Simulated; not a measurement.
# HCl6 (element-swapped structure): how the settings move a single-point run, part 2 of 2

Question: which choices in the input matter for HCl6 (element-swapped structure)?

Reference level DFT r2SCAN, plane waves, PAW, scalar-relativistic, no spin polarisation. Earlier steps stand in the parts before.

### Step 5. Changing settings: preconditioner local_kerker, xc revpbe

The input, input.yaml:

```yaml
crystal:
  lattice:
    - [2.985365, 5.170801, 0.0]
    - [-2.985365, 5.170801, 0.0]
    - [-2.985365, 1.723597, 5.4529]
  atoms:
    - { symbol: H, position: [0.0, 0.0, 0.0] }
    - { symbol: Cl, position: [0.375, 0.84, 0.24] }
    - { symbol: Cl, position: [0.785, 0.135, 0.24] }
    - { symbol: Cl, position: [0.08, 0.545, 0.24] }
    - { symbol: Cl, position: [0.625, 0.16, 0.76] }
    - { symbol: Cl, position: [0.215, 0.865, 0.76] }
    - { symbol: Cl, position: [0.92, 0.455, 0.76] }
  symmetry: { tolerance: 0.0003 }
kpoints:
  mp_grid: { grid: [4, 4, 4], shift: [0, 0, 0] }
magnetization:
  spin_polarized: false
scf:
  occupations: { method: gaussian, width: 0.0445 }
  mixing: { preconditioner: local_kerker }
hamiltonian:
  pseudopotentials: { kind: paw }
  xc: revpbe
basis:
  ecutwfc: 500
output:
  forces: true
  stress: true
  eigenvalues: true
```

On the command line:

```
dft run input.yaml --threads 1 --pin off --max-ram 2560MiB --backend cpu --events-out ev --progress --plain --runs-dir out
```

The program printed, cut to the lines that bear on the results:

```text
Warning: crystal.lattice misses the space group found at crystal.symmetry.tolerance 3.0e-4 in a digit that the deck types, which is why this is a warning: making the lattice exact moves one of its numbers by a whole unit of that number's last typed decimal, or more. The operation that it [...]
Warning: RAYON_NUM_THREADS=1 ignored (pool sized by the plan → 1); use --threads N
[...]
Pseudopotentials: kind: paw
Pseudopotential: H, paw, valence charge 1, recommended cutoff 420 eV (normal), H.paw
Pseudopotential: Cl, paw, valence charge 7, recommended cutoff 420 eV (normal), Cl.paw
Functional definition: revPBE
[...]
Crystal: 7 atoms, lattice volume = 168.350 Å³
Basis set: ecut = 500 eV, 4219 PW (Γ), exchange–correlation on 90×90×96 points (8 copies of the dense FFT grid, shifted against one another)
Bands: 29, of which v1, the nominal top of the filled ones, is band 22 counted from 1 (21 counted from 0)
Symmetry: 6 space group operations
Space group: R-3 (ITA 148), of the structure as read, at distance tolerance 1.7e-3 Å
k-points: 14 of 64
[...]
SCF iter   1: F=—  HF=-6502.599299 eV  |F-HF|=—  |Δ(HF+E_count)|=         —  Δρ=5.05e-3  dr2=2.58e-2  ethr=1.77e-3  ⟨swp⟩=8.4  Hψ=2062  notcnv=0  defer=4
[...]
SCF iter   6: F=-6502.599327 eV  HF=-6502.599327 eV  |F-HF|=5.76e-8  |Δ(HF+E_count)|=   1.57e-6  Δρ=7.17e-6  dr2=4.60e-8  ethr=2.33e-10  ⟨swp⟩=11.1  Hψ=1992  notcnv=0
[...]
SCF converged after 6 iterations
Free energy (F): -6502.599327 eV
[...]
E sigma→0 (E₀):  -6502.587310 eV
Entropy (-TS):   -0.024034 eV (-3.433 meV/atom)
Fermi energy:    0.465145 eV
[...]
--- Forces (eV/Å), atoms counted from 1 ---
  atom   1  H      0.00000000    -0.00000000     0.00000000
  atom   2  Cl    -0.01191634    -0.10115493    -0.05362635
  atom   3  Cl     0.09356092     0.04025763    -0.05362631
  atom   4  Cl    -0.08164458     0.06089734    -0.05362630
  atom   5  Cl     0.01191634     0.10115493     0.05362635
  atom   6  Cl    -0.09356092    -0.04025763     0.05362631
  atom   7  Cl     0.08164458    -0.06089734     0.05362630
[...]
--- Stress (GPa, compression-positive) ---
       -1.191413       0.000000       0.000000
       -0.000000      -1.191413      -0.000000
       -0.000000      -0.000000      -0.266202
  P = ⅓ Tr σ = -0.8830 GPa (-8.830 kbar)
--- Band table (eV; the first three rows and the last of 14) ---
[...]
```

Wall time 3.9 s (1 thread of Arm Neoverse V2, shared host); peak memory 0.4 GiB.

Total energies don't compare across a change of functional; the pressure goes from -3.5 to -0.9 GPa. At this fixed cell a higher pressure means that this functional prefers a larger volume than the reference.

### Step 6. Variant: dispersion d3bj

The input, input.yaml:

```yaml
crystal:
  lattice:
    - [2.985365, 5.170801, 0.0]
    - [-2.985365, 5.170801, 0.0]
    - [-2.985365, 1.723597, 5.4529]
  atoms:
    - { symbol: H, position: [0.0, 0.0, 0.0] }
    - { symbol: Cl, position: [0.375, 0.84, 0.24] }
    - { symbol: Cl, position: [0.785, 0.135, 0.24] }
    - { symbol: Cl, position: [0.08, 0.545, 0.24] }
    - { symbol: Cl, position: [0.625, 0.16, 0.76] }
    - { symbol: Cl, position: [0.215, 0.865, 0.76] }
    - { symbol: Cl, position: [0.92, 0.455, 0.76] }
  symmetry: { tolerance: 0.0003 }
kpoints:
  mp_grid: { grid: [4, 4, 4], shift: [0, 0, 0] }
magnetization:
  spin_polarized: false
scf:
  occupations: { method: gaussian, width: 0.0445 }
hamiltonian:
  pseudopotentials: { kind: paw }
  xc: r2scan
  dispersion: d3bj
basis:
  ecutwfc: 500
output:
  forces: true
  stress: true
  eigenvalues: true
```

On the command line:

```
dft run input.yaml --threads 1 --pin off --max-ram 2560MiB --backend cpu --events-out ev --progress --plain --runs-dir out
```

The program printed, cut to the lines that bear on the results:

```text
Warning: crystal.lattice misses the space group found at crystal.symmetry.tolerance 3.0e-4 in a digit that the deck types, which is why this is a warning: making the lattice exact moves one of its numbers by a whole unit of that number's last typed decimal, or more. The operation that it [...]
Warning: the engine holds no damping parameters fitted to this dispersion correction and functional, so the run takes those fitted to r2scan beside the three-body term, which d3bj leaves out (hamiltonian.dispersion, under Limitations)
Warning: RAYON_NUM_THREADS=1 ignored (pool sized by the plan → 1); use --threads N
[...]
[... 4 set-up lines as earlier in the session ...]
[...]
Crystal: 7 atoms, lattice volume = 168.350 Å³
Basis set: ecut = 500 eV, 4219 PW (Γ), exchange–correlation on 180×180×192 points (64 copies of the dense FFT grid, shifted against one another)
Bands: 29, of which v1, the nominal top of the filled ones, is band 22 counted from 1 (21 counted from 0)
[...]
[... 1 set-up line as earlier in the session ...]
k-points: 14 of 64
[...]
SCF iter   1: F=—  HF=-6511.343445 eV  |F-HF|=—  |Δ(HF+E_count)|=         —  Δρ=7.18e-3  dr2=5.89e-2  dr2_τ=1.12e-2  ethr=1.77e-3  ⟨swp⟩=7.7  Hψ=2123  notcnv=0  defer=4
[...]
SCF iter   7: F=-6511.340420 eV  HF=-6511.340420 eV  |F-HF|=5.71e-9  |Δ(HF+E_count)|=   2.66e-7  Δρ=3.50e-6  dr2=1.59e-8  dr2_τ=8.75e-10  ethr=2.33e-10  ⟨swp⟩=10.6  Hψ=1763  notcnv=0
[...]
SCF converged after 7 iterations
Free energy (F): -6511.340420 eV
[...]
E sigma→0 (E₀):  -6511.328797 eV
Entropy (-TS):   -0.023245 eV (-3.321 meV/atom)
Fermi energy:    0.019821 eV
[...]
--- Forces (eV/Å), atoms counted from 1 ---
  atom   1  H      0.00000000     0.00000000     0.00000000
  atom   2  Cl     0.00408962    -0.08841731    -0.03696602
  atom   3  Cl     0.07452683     0.04775039    -0.03696598
  atom   4  Cl    -0.07861646     0.04066695    -0.03696598
  atom   5  Cl    -0.00408962     0.08841731     0.03696602
  atom   6  Cl    -0.07452683    -0.04775039     0.03696598
  atom   7  Cl     0.07861646    -0.04066695     0.03696598
[...]
--- Stress (GPa, compression-positive) ---
       -4.272941      -0.000000      -0.000000
        0.000000      -4.272941      -0.000000
        0.000000      -0.000000      -3.181870
  P = ⅓ Tr σ = -3.9093 GPa (-39.093 kbar)
--- Band table (eV; the first three rows and the last of 14) ---
[...]
```

Run time: 11 s. Hardware: 1 thread of Arm Neoverse V2, shared host; peak memory 0.81 GiB.

The energy moves by -73.9 meV/atom, nearly all of it the dispersion term itself (-73.9 meV/atom); that offset belongs to the model and is no gain or loss of stability; the pressure goes from -3.5 to -3.9 GPa. The damping parameters are borrowed, as the log notes.

### Step 7. All runs together

What follows sums up all 2 parts.

| run | ending | energy change | pressure (GPa) | gap (eV) | force (eV/Å) | cycles | time |
| --- | --- | --- | --- | --- | --- | --- | --- |
| reference | converged | 0 | -3.5 | 0.00 | 0.11 | 7 | 14 s |
| 1: dr2_threshold 1.0e-09, ecutwfc 400 eV | converged | +0.7 meV/atom | -3.5 | 0.00 | 0.11 | 9 | 10 s |
| 2: ecutwfc 300 eV | converged | +10.2 meV/atom | -3.5 | 0.00 | 0.12 | 7 | 8.1 s |
| 3: preconditioner local_kerker, xc revpbe | converged | not comparable | -0.9 | 0.00 | 0.12 | 6 | 3.9 s |
| 4: dispersion d3bj | converged | -73.9 meV/atom (offset of the dispersion model) | -3.9 | 0.00 | 0.10 | 7 | 11 s |

Times don't compare one to one where runs were asked for different outputs or read a saved state (see the inputs); cycles may leave out searches for a lower state.

Residual by cycle in the longest SCF loop of each run; runs are numbered as in the table. The quantity is the density residual dr2, in eV.

| cycle | reference | run 1 | run 2 | run 3 | run 4 |
| --- | --- | --- | --- | --- | --- |
| 1 | 0.0589 | 0.0591 | 0.0628 | 0.0258 | 0.0589 |
| 2 | 0.00909 | 0.00916 | 0.00918 | 0.004 | 0.00909 |
| 3 | 7.4e-4 | 7.4e-4 | 8.1e-4 | 2.6e-4 | 7.4e-4 |
| 4 | 1.0e-4 | 1.1e-4 | 1.1e-4 | 1.7e-5 | 1.0e-4 |
| 5 | 1.5e-5 | 1.5e-5 | 1.5e-5 | 5.2e-7 | 1.5e-5 |
| 6 | 1.6e-7 | 1.6e-7 | 2.2e-7 | 4.6e-8 | 1.6e-7 |
| 7 | 1.6e-8 | 1.6e-8 | 1.7e-8 | - | 1.6e-8 |
| 8 | - | 1.9e-9 | - | - | - |
| 9 | - | 1.4e-10 | - | - | - |

What this shows: Of the converged runs whose energies compare with the reference's, «ecutwfc 300 eV» moves the energy most (+10.2 meV/atom). Runs 1 and 2 ran under the cutoff that the potentials recommend, as the log warns, so basis error is mixed into their values.

The reference is no final answer either: it is run without spin, though an odd electron count or open d shells could carry moments; its mesh is coarse for a cell with so small a gap or none; the structure is made up and not relaxed.
